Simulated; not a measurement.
# BaC2: a trial structure relaxed, part 4 of 4

Aim: relax a trial structure of BaC2 and see where it ends.

DFT PBE, scalar-relativistic, plane waves, PAW. Earlier steps stand in the parts before.

## (8) Results

What follows sums up all 4 parts. Changes of volume or cell count from the first structure of part 1.

```
                              quantity                                                                       value
symmetry at the end (tolerance 0.05 Å)                                                space group P6/mmm (No. 191)
                     conventional cell  a = 2.995 Å, b = 2.995 Å, c = 4.773 Å, α = 90.00°, β = 90.00°, γ = 120.00°
                                volume                                                               12.36 Å³/atom
              energy over the elements                                                               +1.33 eV/atom
                       gap on the mesh                                                                none (metal)
```

**Reading.** The symmetry goes from space group P-3m1 (No. 164) to space group P6/mmm (No. 191) (read at 0.05 Å; 0.001 Å gives P-3m1 (No. 164)), and the volume per atom shrinks by 27.7 % from the first guess. With a positive formation energy it can't be a ground state. No finished test with a distortion of lower symmetry is shown, so the end may be a saddle point. Other magnetic orders were not searched.

Time and hardware: 6 of the runs behind this (inputs of 3 atoms) took 1.3 s to 1.8 min of wall time each (median 16 s), on one thread of Arm Neoverse V1. Of these: PBE single point (3 runs), 1.3 to 5.5 s each; PBE cell relaxation (2 runs), 26 s to 1.8 min each. This isn't a like-for-like benchmark. The hosts were shared, so the times are rough. The program was a development build.
